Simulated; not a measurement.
# Cs3La: what a guessed cell relaxes into, part 3 of 4

Where does this trial cell of Cs3La go when cell and atoms are let free?

DFT PBE, scalar-relativistic, plane waves, PAW.

## Step 4: Relaxation on the finer mesh

The end of the coarse run is made exact in the group found at a tolerance of 0.06 Å and reduced to its primitive cell.

File input.yaml:

```yaml
crystal:
  lattice:
    - [11.511349019, 0.0, 0.0]
    - [-5.7556745095, 9.9691206823, 0.0]
    - [0.0, 0.0, 6.3391697919]
  atoms:
    - { symbol: Cs, position: [0.353047958, 0.0, 0.25] }
    - { symbol: Cs, position: [0.353047958, 0.353047958, 0.75] }
    - { symbol: Cs, position: [0.0, 0.353047958, 0.25] }
    - { symbol: Cs, position: [0.646952042, 0.0, 0.75] }
    - { symbol: Cs, position: [0.646952042, 0.646952042, 0.25] }
    - { symbol: Cs, position: [0.0, 0.646952042, 0.75] }
    - { symbol: La, position: [0.0, 0.0, 0.0] }
    - { symbol: La, position: [0.0, 0.0, 0.5] }
basis:
  ecutwfc: 420
kpoints:
  mp_grid: { grid: [6, 6, 6] }
hamiltonian:
  xc: pbe
scf:
  occupations: { method: gaussian, width: 0.1 }
output:
  forces: true
  stress: true
  eigenvalues: true
  write_density: true
  write_potential: true
  elf: true
  volumetric_format: npy
relax:
  adjacent_minimum: "off"
  f_tol: 0.01
  max_steps: 80
  cell: { stress_tol: 0.05 }
```

Launch:

```console
> dft run input.yaml --threads 1 --pin off --max-ram 2560MiB --backend cpu --events-out ev --progress --plain --runs-dir out
```

The program printed:

```text
Warning: RAYON_NUM_THREADS=1 ignored (pool sized by the plan → 1); use --threads N
Engine: dft, aarch64-unknown-linux-gnu
Pseudopotentials: kind: paw
Pseudopotential: Cs, paw, valence charge 9, recommended cutoff 420 eV (normal), Cs.paw
Pseudopotential: La, paw, valence charge 11, recommended cutoff 420 eV (normal), La.paw
Functional definition: PBE
  parameter kappa = 0.804
  parameter beta = 0.06672455060314922
  exchange = pbe_x(kappa = kappa, mu = beta*pi^2/3)
  correlation = pbe_c(beta = beta)
Crystal: 8 atoms, lattice volume = 727.471 Å³
Basis set: ecut = 420 eV, 14175 PW (Γ), exchange–correlation on 160×160×90 points (8 copies of the dense FFT grid, shifted against one another)
Bands: 46, of which v1, the nominal top of the filled ones, is band 38 counted from 1 (37 counted from 0)
Symmetry: 24 space group operations
Space group: P63/mcm (ITA 193), of the structure as read, at distance tolerance 9.0e-5 Å
k-points: 28 of 216
Non-local potential: Cs, projectors of the file, l = 0: 3, l = 1: 2, l = 2: 2, l = 3: 2
Non-local potential: La, projectors of the file, l = 0: 3, l = 1: 2, l = 2: 2, l = 3: 3
PAW form: soft (Blöchl's): semilocal exchange-correlation on the pseudo side does not see the compensation charge
PAW one-centre angular grid: Cs, 194 points (default); XC on 64 Gauss nodes
PAW one-centre angular grid: La, 590 points (default); XC on 64 Gauss nodes
Initial density: superposition of atomic densities (neutral atoms: chi_scale 0, normalization atom), corrected by the library's trained network
Initial wavefunctions: pseudopotential atomic-orbital guess
Functional: x = pbe(κ = 0.804, μ = 0.2195149727645171), c = pbe(β = 0.06672455060314922)
SCF iter   1: F=—  HF=-46521.670872 eV  |F-HF|=—  |Δ(HF+E_count)|=         —  Δρ=3.31e-3  dr2=9.90e-1  ethr=1.77e-3  ⟨swp⟩=15.4  Hψ=7508  notcnv=0
preconditioner: auto → LDOS  [metal: Δε(μ)=0.004 eV  Ē_g=1.055 eV  σ=0.100 eV  W_gap=0.02  n_scr=68 (ndim 8)  ℏωp=4.8 eV  f_vac=0.012  D(μ)=14.86/eV (n_scr^D=74)  β→1.0]
SCF iter   2: F=—  HF=-46521.573409 eV  |F-HF|=—  |Δ(HF+E_count)|=   9.75e-2  Δρ=2.34e-3  dr2=1.33e-1  ethr=1.30e-3  ⟨swp⟩=6.8  Hψ=2786  notcnv=0  defer=17
preconditioner: auto → Kerker (q_TF=auto, 1.872 Å⁻¹)  [metal: Δε(μ)=0.014 eV  Ē_g=1.123 eV  σ=0.100 eV  W_gap=0.08  n_scr=68 (ndim 8)  ℏωp=4.8 eV  f_vac=0.000  D(μ)=16.16/eV (n_scr^D=100)  β→0.5]
SCF iter   3: F=—  HF=-46521.562384 eV  |F-HF|=—  |Δ(HF+E_count)|=   1.10e-2  Δρ=8.49e-4  dr2=2.71e-2  ethr=1.75e-4  ⟨swp⟩=6.0  Hψ=3146  notcnv=0  defer=19
SCF iter   4: F=—  HF=-46521.559396 eV  |F-HF|=—  |Δ(HF+E_count)|=   2.99e-3  Δρ=3.20e-4  dr2=2.37e-3  ethr=3.57e-5  ⟨swp⟩=3.5  Hψ=1881  notcnv=0  defer=19
SCF iter   5: F=—  HF=-46521.559305 eV  |F-HF|=—  |Δ(HF+E_count)|=   9.10e-5  Δρ=1.12e-4  dr2=8.00e-4  ethr=3.12e-6  ⟨swp⟩=2.3  Hψ=2375  notcnv=0  defer=15
SCF iter   6: F=—  HF=-46521.559285 eV  |F-HF|=—  |Δ(HF+E_count)|=   1.99e-5  Δρ=4.12e-5  dr2=3.56e-5  ethr=1.05e-6  ⟨swp⟩=2.1  Hψ=1801  notcnv=0  defer=15
SCF iter   7: F=—  HF=-46521.559405 eV  |F-HF|=—  |Δ(HF+E_count)|=   1.20e-4  Δρ=1.55e-5  dr2=1.16e-5  ethr=4.69e-8  ⟨swp⟩=3.1  Hψ=2473  notcnv=0  defer=15
SCF iter   8: F=—  HF=-46521.559406 eV  |F-HF|=—  |Δ(HF+E_count)|=   8.22e-7  Δρ=5.34e-6  dr2=7.14e-7  ethr=1.53e-8  ⟨swp⟩=2.1  Hψ=1797  notcnv=0  defer=15
SCF iter   9: F=—  HF=-46521.559406 eV  |F-HF|=—  |Δ(HF+E_count)|=   3.45e-7  Δρ=2.02e-6  dr2=1.67e-7  ethr=1.32e-10  ⟨swp⟩=37.4  Hψ=14548  notcnv=0
SCF iter  10: F=-46521.559406 eV  HF=-46521.559406 eV  |F-HF|=1.85e-8  |Δ(HF+E_count)|=   4.26e-8  Δρ=9.22e-7  dr2=4.08e-8  ethr=1.32e-10  ⟨swp⟩=12.9  Hψ=8998  notcnv=0
SCF 1 converged in 10 iterations: F = -46521.559406 eV  dr2 = 4.08e-8
relax step   1: F+E_penalty+E_count = -46521.55940621 eV  Δ(F+E_penalty+E_count) = +0.000e0 eV  max|allowed force component| = 1.407e-2 eV/Å  Δτ_max = 0.0000 Å  P = +0.223 GPa  Ω = 727.471 Å³  (10 SCF iters, dr2 threshold 1.00e-7 eV, accepted)
Crystal: 8 atoms, lattice volume = 735.138 Å³
Basis set: ecut = 420 eV, 14343 PW (Γ), exchange–correlation on 160×160×90 points (8 copies of the dense FFT grid, shifted against one another)
Initial density: handed on by an earlier stage of this run
Initial wavefunctions: those handed on with the density
iter 1 solved again at ethr=1.37e-5 eV; its pass at ethr=3.10e-3 eV (dr2=1.04e-2 eV) is discarded
SCF iter   1: F=—  HF=-46521.572597 eV  |F-HF|=—  |Δ(HF+E_count)|=         —  Δρ=2.84e-4  dr2=9.08e-3  ethr=1.37e-5  ⟨swp⟩=2.4  Hψ=6613  notcnv=0
preconditioner: auto → Kerker (q_TF=auto, 1.869 Å⁻¹)  [metal: Δε(μ)=0.021 eV  Ē_g=1.099 eV  σ=0.100 eV  W_gap=0.12  n_scr=68 (ndim 8)  ℏωp=4.7 eV  f_vac=0.000  D(μ)=16.24/eV (n_scr^D=100)]
SCF iter   2: F=—  HF=-46521.571993 eV  |F-HF|=—  |Δ(HF+E_count)|=   6.04e-4  Δρ=1.37e-4  dr2=1.03e-3  ethr=1.19e-5  ⟨swp⟩=1.7  Hψ=1328  notcnv=0
SCF iter   3: F=—  HF=-46521.571875 eV  |F-HF|=—  |Δ(HF+E_count)|=   1.18e-4  Δρ=6.12e-5  dr2=3.65e-4  ethr=1.35e-6  ⟨swp⟩=2.0  Hψ=2314  notcnv=0
SCF iter   4: F=—  HF=-46521.571844 eV  |F-HF|=—  |Δ(HF+E_count)|=   3.12e-5  Δρ=2.44e-5  dr2=1.48e-5  ethr=4.81e-7  ⟨swp⟩=1.9  Hψ=1408  notcnv=0
SCF iter   5: F=—  HF=-46521.571948 eV  |F-HF|=—  |Δ(HF+E_count)|=   1.05e-4  Δρ=8.44e-6  dr2=1.67e-6  ethr=1.95e-8  ⟨swp⟩=2.9  Hψ=2351  notcnv=0
SCF iter   6: F=—  HF=-46521.571948 eV  |F-HF|=—  |Δ(HF+E_count)|=   1.42e-7  Δρ=3.69e-6  dr2=3.90e-7  ethr=2.59e-10  ⟨swp⟩=20.2  Hψ=12646  notcnv=0
SCF iter   7: F=-46521.571948 eV  HF=-46521.571948 eV  |F-HF|=1.16e-9  |Δ(HF+E_count)|=   1.24e-8  Δρ=1.33e-6  dr2=6.66e-8  ethr=2.59e-10  ⟨swp⟩=14.8  Hψ=9547  notcnv=0
SCF 2 converged in 7 iterations: F = -46521.571948 eV  dr2 = 6.66e-8
relax step   2: F+E_penalty+E_count = -46521.57194839 eV  Δ(F+E_penalty+E_count) = -1.254e-2 eV  max|allowed force component| = 8.171e-3 eV/Å  Δτ_max = 0.0057 Å  P = +0.192 GPa  Ω = 735.138 Å³  energy of the carried Pulay correction = -3.017e-5 eV  (7 SCF iters, dr2 threshold 1.97e-7 eV, accepted)
Crystal: 8 atoms, lattice volume = 802.249 Å³
Basis set: ecut = 420 eV, 15699 PW (Γ), exchange–correlation on 160×160×90 points (8 copies of the dense FFT grid, shifted against one another)
iter 1 solved again at ethr=7.57e-4 eV; its pass at ethr=3.10e-3 eV (dr2=5.75e-1 eV) is discarded
SCF iter   1: F=—  HF=-46521.678796 eV  |F-HF|=—  |Δ(HF+E_count)|=         —  Δρ=2.16e-3  dr2=5.79e-1  ethr=7.57e-4  ⟨swp⟩=1.3  Hψ=8456  notcnv=0
preconditioner: auto → LDOS  [metal: Δε(μ)=0.001 eV  Ē_g=1.074 eV  σ=0.100 eV  W_gap=0.00  n_scr=74 (ndim 8)  ℏωp=4.5 eV  f_vac=0.045  D(μ)=18.08/eV (n_scr^D=100)  β→1.0]
SCF iter   2: F=—  HF=-46521.636399 eV  |F-HF|=—  |Δ(HF+E_count)|=   4.24e-2  Δρ=8.90e-4  dr2=4.83e-2  ethr=7.57e-4  ⟨swp⟩=3.7  Hψ=1577  notcnv=0
SCF iter   3: F=—  HF=-46521.637565 eV  |F-HF|=—  |Δ(HF+E_count)|=   1.17e-3  Δρ=4.76e-4  dr2=2.80e-3  ethr=6.35e-5  ⟨swp⟩=3.9  Hψ=2316  notcnv=0  defer=1
SCF iter   4: F=—  HF=-46521.637498 eV  |F-HF|=—  |Δ(HF+E_count)|=   6.68e-5  Δρ=1.80e-4  dr2=8.92e-4  ethr=3.68e-6  ⟨swp⟩=3.0  Hψ=2704  notcnv=0  defer=7
SCF iter   5: F=—  HF=-46521.637594 eV  |F-HF|=—  |Δ(HF+E_count)|=   9.51e-5  Δρ=1.29e-4  dr2=2.11e-4  ethr=1.17e-6  ⟨swp⟩=2.4  Hψ=2485  notcnv=0  defer=6
SCF iter   6: F=—  HF=-46521.637573 eV  |F-HF|=—  |Δ(HF+E_count)|=   2.04e-5  Δρ=2.60e-5  dr2=3.08e-5  ethr=2.77e-7  ⟨swp⟩=2.2  Hψ=2388  notcnv=0  defer=6
SCF iter   7: F=—  HF=-46521.637618 eV  |F-HF|=—  |Δ(HF+E_count)|=   4.46e-5  Δρ=7.08e-6  dr2=1.41e-6  ethr=4.06e-8  ⟨swp⟩=2.2  Hψ=1624  notcnv=0  defer=4
SCF iter   8: F=—  HF=-46521.637618 eV  |F-HF|=—  |Δ(HF+E_count)|=   4.63e-7  Δρ=3.50e-6  dr2=2.30e-7  ethr=1.85e-9  ⟨swp⟩=2.5  Hψ=2385  notcnv=0  defer=4
SCF iter   9: F=-46521.637618 eV  HF=-46521.637618 eV  |F-HF|=1.59e-8  |Δ(HF+E_count)|=   1.25e-8  Δρ=9.23e-7  dr2=2.99e-8  ethr=2.03e-10  ⟨swp⟩=23.8  Hψ=13043  notcnv=0
SCF 3 converged in 9 iterations: F = -46521.637618 eV  dr2 = 2.99e-8
relax step   3: F+E_penalty+E_count = -46521.63761820 eV  Δ(F+E_penalty+E_count) = -6.567e-2 eV  max|allowed force component| = 3.337e-3 eV/Å  Δτ_max = 0.0905 Å  P = +0.014 GPa  Ω = 802.249 Å³  energy of the carried Pulay correction = -2.814e-4 eV  (9 SCF iters, dr2 threshold 1.54e-7 eV, accepted)
[... 14 lines left out ...]
relax step   4: F+E_penalty+E_count = -46521.64875618 eV  Δ(F+E_penalty+E_count) = -1.114e-2 eV  max|allowed force component| = 7.152e-4 eV/Å  Δτ_max = 0.0418 Å  P = -0.029 GPa  Ω = 832.428 Å³  energy of the carried Pulay correction = -3.873e-4 eV  (9 SCF iters, dr2 threshold 2.00e-8 eV, accepted)
[... 13 lines left out ...]
relax step   5: F+E_penalty+E_count = -46521.65058441 eV  Δ(F+E_penalty+E_count) = -1.828e-3 eV  max|allowed force component| = 1.601e-3 eV/Å  Δτ_max = 0.0021 Å  P = +0.005 GPa  Ω = 828.536 Å³  energy of the carried Pulay correction = -3.739e-4 eV  (8 SCF iters, dr2 threshold 1.85e-8 eV, accepted)
[... 15 lines left out ...]
relax step   6: F+E_penalty+E_count = -46521.65085458 eV  Δ(F+E_penalty+E_count) = -2.702e-4 eV  max|allowed force component| = 5.668e-4 eV/Å  Δτ_max = 0.0114 Å  P = +0.000 GPa  Ω = 834.469 Å³  energy of the carried Pulay correction = -3.944e-4 eV  (10 SCF iters, accepted)
Basis set: ecut = 420 eV, 16281 PW (Γ), exchange–correlation on 180×180×90 points (8 copies of the dense FFT grid, shifted against one another)
Initial wavefunctions: pseudopotential atomic-orbital guess (no wavefunctions were taken with the density)
iter 1 solved again at ethr=1.60e-5 eV; its pass at ethr=3.10e-3 eV (dr2=1.21e-2 eV) is discarded
SCF iter   1: F=—  HF=-46521.653248 eV  |F-HF|=—  |Δ(HF+E_count)|=         —  Δρ=4.32e-5  dr2=4.13e-6  ethr=1.60e-5  ⟨swp⟩=5.1  Hψ=11007  notcnv=0
eigensolver tolerance schedule: the retry pair's looser diagonalisation over-reported the residual by 2937.27 of it (diagonalisation noise at an unbounded share of the residual, at the tolerance the schedule requests for it); recorded, not acted on — ethr = c·dr2/N_el stays at c = 1.0e-1
preconditioner: auto → LDOS  [metal: Δε(μ)=0.001 eV  Ē_g=1.098 eV  σ=0.100 eV  W_gap=0.01  n_scr=74 (ndim 8)  ℏωp=4.5 eV  f_vac=0.069  D(μ)=19.47/eV (n_scr^D=118)  β→1.0]
SCF iter   2: F=—  HF=-46521.653043 eV  |F-HF|=—  |Δ(HF+E_count)|=   2.05e-4  Δρ=9.92e-6  dr2=4.17e-6  ethr=5.44e-9  ⟨swp⟩=5.0  Hψ=3808  notcnv=0
SCF iter   3: F=—  HF=-46521.653042 eV  |F-HF|=—  |Δ(HF+E_count)|=   2.89e-7  Δρ=3.53e-6  dr2=1.39e-7  ethr=5.44e-9  ⟨swp⟩=2.0  Hψ=1398  notcnv=0
SCF iter   4: F=—  HF=-46521.653042 eV  |F-HF|=—  |Δ(HF+E_count)|=   1.56e-8  Δρ=1.77e-6  dr2=1.17e-7  ethr=1.83e-10  ⟨swp⟩=2.4  Hψ=2423  notcnv=0
SCF iter   5: F=—  HF=-46521.653042 eV  |F-HF|=—  |Δ(HF+E_count)|=   5.42e-9  Δρ=3.87e-7  dr2=5.06e-9  ethr=1.54e-10  ⟨swp⟩=1.8  Hψ=1357  notcnv=0
SCF iter   6: F=—  HF=-46521.653042 eV  |F-HF|=—  |Δ(HF+E_count)|=   1.59e-9  Δρ=1.41e-7  dr2=3.30e-10  ethr=6.66e-12  ⟨swp⟩=3.0  Hψ=2687  notcnv=0
SCF iter   7: F=-46521.653042 eV  HF=-46521.653042 eV  |F-HF|=0.00e0  |Δ(HF+E_count)|=  9.46e-11  Δρ=4.10e-8  dr2=3.90e-11  ethr=1.00e-12  ⟨swp⟩=21.9  Hψ=9299  notcnv=0
the search or the solves at the SCF's close seem to have found levels that the self-consistency loop had missed (the run counts 2). By its estimate they hold under 1e-12 electrons; where the run keeps them, the occupations were computed again with them
SCF 7 converged in 7 iterations: F = -46521.653042 eV  dr2 = 3.90e-11
relax step   7: F+E_penalty+E_count = -46521.65304225 eV  Δ(F+E_penalty+E_count) = -2.188e-3 eV  max|allowed force component| = 5.425e-4 eV/Å  Δτ_max = 0.0000 Å  P = +0.007 GPa  Ω = 834.469 Å³  stress off target by 9.47e-3 GPa  SCF on the basis re-selected at this cell (its energy is not comparable with the rows above)  (7 SCF iters)
basis re-selected at this cell: Δ(F+E_penalty+E_count) = -2.188e-3 eV, ΔP = +0.007 GPa vs the last step (what re-selecting the basis moved, of the pressure what is left beyond the Pulay correction that the steps carried, after the strain that the cell walked since its last selection, with what the two solves' SCF thresholds leave and, on support functions, any second-order correction that the steps lacked; it is no measure of the basis error at this ecutwfc). The dense FFT grid was sized anew with the basis: this SCF ran on 90×90×45 points, the steps before it on 80×80×45, so part of this shift can come from that change (see relax.cell in the input reference). This SCF's stress stands 9.47e-3 GPa from its target on what of the cell is left free (relax.cell.stress_tol is 5.00e-2 GPa) and its largest allowed force component is 5.43e-4 eV/Å (relax.f_tol is 1.00e-2 eV/Å): within both
SCF converged after 7 iterations
Free energy (F): -46521.653042 eV
Harris-Foulkes:  -46521.653042 eV  (|F-HF|=0.00e0)
Internal energy: -46521.555680 eV  (E = F + TS)
E sigma→0 (E₀):  -46521.604361 eV
Entropy (-TS):   -0.097362 eV (-12.170 meV/atom)
Fermi energy:    2.549735 eV
--- Per-component energies (eV) ---
  E_band       = -808.027413
  E_kinetic    = 1232.982070
  E_local      = -4845.610555  (includes V_loc(G=0)·N_el)
  E_nonlocal   = 370.274085
  E_hartree    = 1862.697588
  E_xc         = -1315.025489
  E_vxc        = -1041.241281  (∫ρ·V_xc dr)
  E_paw        = -41231.932931  (= ΣΔE_a)
  E_vpaw       = -249.827107  (= ΣTr[D̂ρ^β])
  E_aug_tail   = -0.000008  (compensation charges beyond the density's cutoff)
  E_ewald      = -2594.940439
  E_smearing   = -0.097362  (= −TS)
  E_closure    = 0.000000  (closes the sum)
  Σ components = -46521.653042   (vs F -46521.653042, Δ=0.00e0)
--- Forces (eV/Å), atoms counted from 1 ---
  atom   1  Cs     0.00054252     0.00000000     0.00000000
  atom   2  Cs     0.00027126     0.00046983     0.00000000
  atom   3  Cs    -0.00027126     0.00046983     0.00000000
  atom   4  Cs    -0.00054252    -0.00000000    -0.00000000
  atom   5  Cs    -0.00027126    -0.00046983    -0.00000000
  atom   6  Cs     0.00027126    -0.00046983    -0.00000000
  atom   7  La    -0.00000000    -0.00000000    -0.00000000
  atom   8  La     0.00000000     0.00000000     0.00000000
  max |Σ_I F_I| component: 8.13e-19 eV/Å
--- Stress (GPa, compression-positive) ---
        0.009472      -0.000000       0.000000
       -0.000000       0.009472       0.000000
        0.000000       0.000000       0.002224
  P = ⅓ Tr σ = 0.0071 GPa (0.071 kbar)
--- Band table (eV; the first three rows and the last of 28) ---
  k-point 0: bands = ["-30.7131", "-30.2604", "-21.1391", "-21.1339", "-21.1339", "-21.1314", "-21.1314", "-21.1262", "-15.5298", "-14.4786", "-14.4786", "-14.0471", "-14.0471", "-12.5802", "-8.0290", "-8.0117", "-7.9992", "-7.9992", "-7.9918", "-7.9608", "-7.9608", "-7.9596", "-7.9596", "-7.9490", "-7.9490", "-7.9300", "-7.9300", "-7.9132", "-7.8943", "-7.8943", "-7.8878", "-7.8679", "0.7838", "1.8537", "1.8537", "1.9148", "2.1377", "2.1377", "2.4421", "2.4421", "2.4891", "2.8761", "3.2890", "3.4284", "3.4284", "3.7476"]
  k-point 1: bands = ["-30.6848", "-30.2930", "-21.1382", "-21.1337", "-21.1337", "-21.1315", "-21.1315", "-21.1270", "-15.3640", "-14.4514", "-14.4514", "-14.0779", "-14.0779", "-12.8251", "-8.0209", "-8.0020", "-7.9938", "-7.9938", "-7.9904", "-7.9867", "-7.9867", "-7.9816", "-7.9816", "-7.9342", "-7.9342", "-7.9207", "-7.9115", "-7.9115", "-7.8998", "-7.8926", "-7.8926", "-7.8768", "0.9429", "1.9885", "1.9885", "2.2253", "2.2623", "2.2623", "2.5430", "2.5430", "2.6307", "2.9479", "3.0774", "3.4592", "3.4592", "3.6985"]
  k-point 2: bands = ["-30.6061", "-30.3801", "-21.1357", "-21.1331", "-21.1331", "-21.1318", "-21.1318", "-21.1292", "-14.8947", "-14.3759", "-14.3759", "-14.1604", "-14.1604", "-13.4459", "-8.0129", "-8.0129", "-8.0105", "-8.0105", "-7.9992", "-7.9830", "-7.9771", "-7.9760", "-7.9760", "-7.9413", "-7.9375", "-7.9375", "-7.9275", "-7.9014", "-7.8925", "-7.8925", "-7.8861", "-7.8861", "1.3564", "2.3317", "2.3317", "2.5517", "2.6001", "2.6001", "2.6426", "2.7350", "2.7350", "3.1548", "3.3229", "3.4515", "3.4515", "3.4556"]
  k-point 27: bands = ["-30.4952", "-30.4952", "-21.1324", "-21.1324", "-21.1324", "-21.1324", "-21.1323", "-21.1323", "-14.2698", "-14.2698", "-14.2698", "-14.2698", "-14.2066", "-14.2066", "-8.0136", "-8.0136", "-8.0136", "-8.0136", "-8.0104", "-8.0104", "-7.9672", "-7.9672", "-7.9502", "-7.9502", "-7.9502", "-7.9502", "-7.8999", "-7.8999", "-7.8999", "-7.8999", "-7.8874", "-7.8874", "2.0187", "2.0187", "2.5104", "2.5104", "2.5104", "2.5104", "2.9707", "2.9707", "2.9707", "2.9707", "3.2990", "3.2990", "3.2990", "3.2990"]
--- Relaxed structure (6 steps of the walk, 6 accepted, 1 SCFs on fresh bases) ---
  F+E_penalty+E_count = -46521.65304225 eV   max|allowed force component| = 5.425e-4 eV/Å   (the final SCF, on the basis selected at the relaxed cell)
  cell:  # Å, volume = 834.4693 Å³
    - [12.487308573228715, 0.0, 5.340972265736249e-34]
    - [-6.243654286614357, 10.814326449311281, -9.252811268726655e-34]
    - [2.9412130576893413e-34, -4.185572428250217e-34, 6.179339470490625]
  atoms:
    - { symbol: Cs, position: [0.3398882498278673, 8.700483880480302e-20, 0.25] }
    - { symbol: Cs, position: [0.33988824982786725, 0.3398882498278672, 0.75] }
    - { symbol: Cs, position: [-5.551115123125783e-17, 0.3398882498278672, 0.25] }
    - { symbol: Cs, position: [0.6601117501721329, 8.700483880480304e-20, 0.75] }
    - { symbol: Cs, position: [0.6601117501721327, 0.6601117501721327, 0.25] }
    - { symbol: Cs, position: [-5.551115123125783e-17, 0.6601117501721327, 0.75] }
    - { symbol: La, position: [-1.4486858224042237e-19, 8.700483880480305e-20, 1.977957180574737e-38] }
    - { symbol: La, position: [-1.448685822404224e-19, 8.700483880480304e-20, 0.5] }
```

Wall time 15 min (1 thread of Arm Neoverse V1, shared host); peak memory 1.3 GiB.

The steps of the relaxation:

```
step  energy from step 1 (eV/cell)  largest force component (eV/Å)  pressure (GPa)  volume (Å³)
   1                        0.0000                          0.0141            0.22       727.47
   2                       -0.0125                          0.0082            0.19       735.14
   3                       -0.0782                          0.0033            0.01       802.25
   4                       -0.0894                          0.0007           -0.03       832.43
   5                       -0.0912                          0.0016            0.01       828.54
   6                       -0.0914                          0.0006            0.00       834.47
   7                       -0.0936                          0.0005            0.01       834.47
```

Step 1 is the start. Step 7 repeats the geometry before it on a plane-wave basis chosen anew for that cell, so its energy need not be comparable with the rows above.

|  | before | after | change |
| --- | --- | --- | --- |
| a (Å) | 11.511 | 12.487 | +8.5 % |
| b (Å) | 11.511 | 12.487 | +8.5 % |
| c (Å) | 6.339 | 6.179 | -2.5 % |
| volume (Å³/atom) | 90.93 | 104.31 | +14.7 % |
| shortest distance (Å) | 3.170 | 3.090 | -2.5 % |
| space group (0.01 Å) | P6_3/mcm | P6_3/mcm | same |

The run keeps the 24 symmetry operations of the start, so it could not have lowered the symmetry.

Density in a lattice plane of the grid's cell (edges 12.49 and 6.18 Å, at 0.000 of the third edge), which holds Cs and La.

Ten even steps from ' ' (0.01 e/Å³) to '@' (1.65 e/Å³):
```
@@##::                      ..==++--        ::##
::..                        ==++::**::        ..
::..                        ==++::**::        ..
@@##::                      ..==++--        ::##
##@@==                                      ==@@
@@##::        --++==..                      ::##
::..        ::**::++==                        ..
::..        ::**::++==                        ..
@@##::        --++==..                      ::##
##@@==                                      ==@@
```
Columns run along the first of these edges and rows up along the second, over one cell in 24 and 10 even steps from the bottom left corner. Atoms in the plane (fractional): Cs at (0.34, 0.25), Cs at (0.66, 0.75), La at (1.00, 0.00), La at (1.00, 0.50).

ELF in the same plane.

Ten even steps from '0' (0.01) to '9' (0.89):
```
796123100000028999501169
433356542231059618912433
433456542231059618912433
795123100000028999501169
068000024410001442000086
796110599982000000132159
433421981695013224565433
433421981695013224565333
796110599982000000132169
068000024410001442000086
```
Columns run along the first of these edges and rows up along the second, over one cell in 24 and 10 even steps from the bottom left corner. Atoms in the plane (fractional): Cs at (0.34, 0.25), Cs at (0.66, 0.75), La at (1.00, 0.00), La at (1.00, 0.50).

Both are smooth fields of the valence electrons: close to the nuclei they are not physical.

Maxima of ELF outside the ion cores: 0.61 between the atoms, 2.9 Å from La.

(Part 3 of 4 ends here.)
